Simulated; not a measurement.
# C3H7B: the cost of one run

All numbers are computed with an electronic-structure code through its Python package. Level of theory: B3LYP/cc-pVTZ.

### 1 Starting point

Bond lengths: B1–C2 1.510 Å, C2–C3 1.343 Å, C3–C4 1.526 Å, B1–H5 1.233 Å, B1–H6 1.213 Å, C2–H7 1.094 Å, C3–H8 1.077 Å, C4–H9 1.180 Å, C4–H10 1.060 Å, C4–H11 1.089 Å. Angles (14 of 15 angles, heavy atoms first): B1–C2–C3 121.0°, C2–C3–C4 119.3°, B1–C2–H7 117.9°, C3–C2–H7 121.1°, C2–B1–H5 121.7°, C2–B1–H6 123.3°, C2–C3–H8 121.2°, C4–C3–H8 118.6°, C3–C4–H9 104.4°, C3–C4–H10 113.9°, C3–C4–H11 108.5°, H5–B1–H6 114.8°, H9–C4–H10 107.5°, H9–C4–H11 106.4°.

The script holds or builds the structure itself.

### 2 The script

bde_c3h7b.py

```python
"""Cost of removing each kind of hydrogen from C3H7B, fragments frozen."""

import dft as az


def single_point(molecule, charge=0, unpaired=0):
    calc = molecule.calculation().basis(gaussian="cc-pVTZ").functional("b3lyp")
    if charge:
        calc = calc.charge(charge)
    if unpaired:
        calc = calc.spin("collinear", total=unpaired)
    report = calc.run(threads=1).report
    if report["published_state_doubts"]:
        print("  doubts:", report["published_state_doubts"])
    return report["free_energy_ev"]

GEOMETRY = """
B    -0.56730    1.96650    0.43530
C    -0.14370    0.52260    0.56480
C     0.00710   -0.25360   -0.52090
C     0.56910   -1.66310   -0.36020
H    -0.82530    2.47050   -0.65960
H    -0.76560    2.69080    1.38770
H     0.06990    0.13890    1.56720
H    -0.10380    0.14760   -1.51410
H    -0.23640   -2.22870    0.29010
H     1.48880   -1.70160    0.16600
H     0.57270   -2.14700   -1.33570
"""

def without(molecule, index):
    rest = az.Crystal.molecule()
    for i, site in enumerate(molecule.cartesian_sites):
        if i != index:
            rest = rest.atom(site.symbol, site.position_ang)
    return rest


def main() -> None:
    mol = az.Crystal.molecule()
    for line in GEOMETRY.strip().splitlines():
        symbol, *xyz = line.split()
        mol = mol.atom(symbol, [float(v) for v in xyz])

    whole = single_point(mol, 0)
    hydrogen = single_point(az.Crystal.molecule().atom("H", (0, 0, 0)), 0, 1)
    print(f"E(molecule) = {whole:.5f} eV, E(H) = {hydrogen:.5f} eV")
    for index in [5, 6, 7]:
        radical = single_point(without(mol, index), 0, 1)
        print(f"H{index}: homolysis {23.060548 * (radical + hydrogen - whole):.1f} kcal/mol")
        anion = single_point(without(mol, index), -1)
        print(f"H{index}: loss of a proton {23.060548 * (anion - whole):.1f} kcal/mol")


if __name__ == "__main__":
    main()
```

### 3 The input behind the calls

The engine receives this input (first run):

```yaml
crystal:
  periodic: [false, false, false]
  atoms:
    - { symbol: B, position_ang: [-0.5673, 1.9665, 0.4353] }
    - { symbol: C, position_ang: [-0.1437, 0.5226, 0.5648] }
    - { symbol: C, position_ang: [0.0071, -0.2536, -0.5209] }
    - { symbol: C, position_ang: [0.5691, -1.6631, -0.3602] }
    - { symbol: H, position_ang: [-0.8253, 2.4705, -0.6596] }
    - { symbol: H, position_ang: [-0.7656, 2.6908, 1.3877] }
    - { symbol: H, position_ang: [0.0699, 0.1389, 1.5672] }
    - { symbol: H, position_ang: [-0.1038, 0.1476, -1.5141] }
    - { symbol: H, position_ang: [-0.2364, -2.2287, 0.2901] }
    - { symbol: H, position_ang: [1.4888, -1.7016, 0.166] }
    - { symbol: H, position_ang: [0.5727, -2.147, -1.3357] }
basis:
  gaussian:
    orbitals: cc-pVTZ
hamiltonian:
  xc: b3lyp
```

### 4 Launch

The run is started by

```sh
$ python bde_c3h7b.py
```

**Question.** How long does this script take on 1 thread of Arm Neoverse V2, shared host, and how much memory does it need?

About 66 s, with a peak of 0.51 GiB.
